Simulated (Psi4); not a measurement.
# UPBE/jun-cc-pVDZ run of GeSiH5 (SMILES [SiH2][GeH3])

What is the vertical ionisation energy of GeSiH5 at UPBE/jun-cc-pVDZ? 

The calculation is run with Psi4 1.11.

## 1. Starting point

GeSiH5 has 7 atoms, charge 0, and is taken as a doublet. As SMILES, `[SiH2][GeH3]`. Geometry: relaxed at PBE0-D4/def2-TZVP.

Bond lengths: Si1–Ge2 2.370 Å, Si1–H3 1.489 Å, Si1–H4 1.489 Å, Ge2–H5 1.537 Å, Ge2–H6 1.541 Å, Ge2–H7 1.537 Å. Angles: Si1–Ge2–H5 109.6°, Si1–Ge2–H6 112.0°, Si1–Ge2–H7 109.7°, Ge2–Si1–H3 113.4°, Ge2–Si1–H4 113.3°, H5–Ge2–H6 108.4°, H5–Ge2–H7 108.7°, H6–Ge2–H7 108.4°, H3–Si1–H4 109.6°.

## 2. A single-point energy at UPBE/jun-cc-pVDZ

Contents of job.py:

```python
import psi4

psi4.set_memory('1600 MB')
psi4.set_num_threads(1)
psi4.core.set_output_file('psi4.out', False)

geom = psi4.geometry("""
0 2
Si    -0.094700    -1.423600    -0.163400
Ge     0.288700     0.914700    -0.097700
H      0.173200    -2.103400     1.133900
H     -1.456400    -1.784700    -0.645400
H      0.037100     1.517100    -1.489000
H     -0.633800     1.622900     0.913200
H      1.746900     1.189100     0.302700
symmetry c1
""")

options = {'basis': 'jun-cc-pVDZ', 'reference': 'uks', 'puream': True, 'scf_type': 'pk', 'dft_radial_points': 99, 'dft_spherical_points': 590, 'maxiter': 100}
psi4.set_options(options)

e_tot, wfn = psi4.energy('pbe', return_wfn=True)
print(f'pbe energy: {e_tot:.10f} Eh')
```

Command:

```bash
$ python job.py
```

psi4.out, shortened:

```text
[...]
  Running in c1 symmetry.
[...]
  Nuclear repulsion =  161.873842239471173
[...]
  Multiplicity = 2
[...]
  Nalpha       = 26
  Nbeta        = 25
[...]
    Number of basis functions: 78
[...]
   @UKS iter   1: -2368.02679405267463   -2.51142e+00   1.58640e-02 DIIS/ADIIS
[...]
   @UKS iter   9: -2368.92742670081952   -1.49817e-08   3.88975e-07 DIIS
[...]
   @S^2 Observed:                7.530500286E-01
[...]
    Orbital Energies [Eh]
    ---------------------
    Alpha Occupied:
       1A   -397.101840     2A    -65.437281     3A    -49.211746
       4A    -43.826197     5A    -43.825849     6A    -43.825829
       7A     -5.993913     8A     -5.070499     9A     -4.208675
      10A     -4.207870    11A     -4.207849    12A     -3.485244
      13A     -3.480412    14A     -3.480133    15A     -1.110116
      16A     -1.109988    17A     -1.109358    18A     -1.107711
      19A     -1.107562    20A     -0.527030    21A     -0.458452
      22A     -0.327793    23A     -0.313140    24A     -0.301428
      25A     -0.275828    26A     -0.190969
    Alpha Virtual:
[...]
  @UKS Final Energy: -2368.92742670081952
   => Energetics <=
    Nuclear Repulsion Energy =            161.8738422394711733
    One-Electron Energy =               -3620.2750115972025924
    Two-Electron Energy =                1190.6748883045238472
    DFT Exchange-Correlation Energy =    -101.2011456476122362
    Empirical Dispersion Energy =           0.0000000000000000
    VV10 Nonlocal Energy =                  0.0000000000000000
    Total Energy =                      -2368.9274267008195238
  UHF NO Occupations:
  HONO-2 :   24  A 1.9997037
  HONO-1 :   25  A 1.9990653
[...]
 Multipole Moments:
 ------------------------------------------------------------------------------------
     Multipole            Electronic (a.u.)      Nuclear  (a.u.)        Total (a.u.)
 ------------------------------------------------------------------------------------
 L = 1.  Multiply by 2.5417464519 to convert [e a0] to [Debye]
 Dipole X            :          2.0171288           -2.0235143           -0.0063856
 Dipole Y            :          6.9977944           -6.9605561            0.0372383
 Dipole Z            :         -0.5958098            0.6092153            0.0134055
 Magnitude           :                                                    0.0400896
[...]
```

Standard output:

```text
pbe energy: -2368.9274267008 Eh
```

Run time: 17 s. Hardware: 1 thread of AMD EPYC 9R45 (Zen 5), shared host; peak memory 1.3 GiB.

## 3. The singlet cation at the same level

Contents of run.py:

```python
import psi4

psi4.set_memory('1600 MB')
psi4.set_num_threads(1)
psi4.set_output_file('geh5si.out', False)

geom = psi4.geometry("""
1 1
Si    -0.094700    -1.423600    -0.163400
Ge     0.288700     0.914700    -0.097700
H      0.173200    -2.103400     1.133900
H     -1.456400    -1.784700    -0.645400
H      0.037100     1.517100    -1.489000
H     -0.633800     1.622900     0.913200
H      1.746900     1.189100     0.302700
symmetry c1
""")

psi4.set_options({
    'basis': 'jun-cc-pVDZ',
    'reference': 'rks',
    'puream': True,
    'scf_type': 'pk',
    'dft_radial_points': 99,
    'dft_spherical_points': 590,
})

energy_value = psi4.energy("PBE")
print(f'PBE energy: {energy_value:.10f} Eh')
```

Command:

```bash
$ python run.py
```

geh5si.out, shortened:

```text
[...]
  Running in c1 symmetry.
[...]
  Nuclear repulsion =  161.873842239471173
[...]
  Multiplicity = 1
[...]
  Nalpha       = 25
  Nbeta        = 25
[...]
    Number of basis functions: 78
[...]
   @RKS iter   1: -2367.75964704402077   -2.24427e+00   1.56864e-02 DIIS/ADIIS
[...]
   @RKS iter  10: -2368.62364701408615   -9.78253e-08   4.70325e-07 DIIS
[...]
    Orbital Energies [Eh]
    ---------------------
    Doubly Occupied:
       1A   -397.306048     2A    -65.728763     3A    -49.416139
       4A    -44.031260     5A    -44.030036     6A    -44.029710
       7A     -6.198233     8A     -5.356492     9A     -4.415444
      10A     -4.411458    11A     -4.410341    12A     -3.776396
      13A     -3.763622    14A     -3.763431    15A     -1.315609
      16A     -1.315350    17A     -1.313751    18A     -1.310989
      19A     -1.310425    20A     -0.746356    21A     -0.676987
      22A     -0.554712    23A     -0.512404    24A     -0.491058
      25A     -0.489808
[...]
  @RKS Final Energy: -2368.62364701408615
   => Energetics <=
    Nuclear Repulsion Energy =            161.8738422394711733
    One-Electron Energy =               -3608.8678061867699398
    Two-Electron Energy =                1179.2953003641748637
    DFT Exchange-Correlation Energy =    -100.9249834309626408
    Empirical Dispersion Energy =           0.0000000000000000
    VV10 Nonlocal Energy =                  0.0000000000000000
    Total Energy =                      -2368.6236470140861456
[...]
 Multipole Moments:
 ------------------------------------------------------------------------------------
     Multipole            Electronic (a.u.)      Nuclear  (a.u.)        Total (a.u.)
 ------------------------------------------------------------------------------------
 L = 1.  Multiply by 2.5417464519 to convert [e a0] to [Debye]
 Dipole X            :          1.7591687           -2.0235143           -0.2643457
 Dipole Y            :          5.0756959           -6.9605561           -1.8848602
 Dipole Z            :         -0.6994426            0.6092153           -0.0902273
 Magnitude           :                                                    1.9054442
[...]
```

Standard output:

```text
PBE energy: -2368.6236470141 Eh
```

It took 14 s on 1 thread of AMD EPYC 9R45 (Zen 5), shared host; peak memory 1.3 GiB.

## 4. Summary of results

At UPBE/jun-cc-pVDZ:

```
                                          quantity           value
                      doublet GeSiH5: total energy  -2368.92743 Eh
                     doublet GeSiH5: dipole moment          0.10 D
doublet GeSiH5: HOMO energy (highest over α and β)        -5.20 eV
 doublet GeSiH5: LUMO energy (lowest over α and β)        -3.59 eV
                              doublet GeSiH5: ⟨S²⟩           0.753
                      singlet cation: total energy  -2368.62365 Eh
                       singlet cation: HOMO energy       -13.33 eV
                       singlet cation: LUMO energy       -11.16 eV
                     singlet cation: HOMO–LUMO gap         2.17 eV
vertical ionisation energy (to the singlet cation)        8.266 eV
```

**Reading.** Removing an electron at fixed nuclei costs 8.27 eV (798 kJ/mol). Only the singlet of the ionised species was computed; a triplet could lie lower.
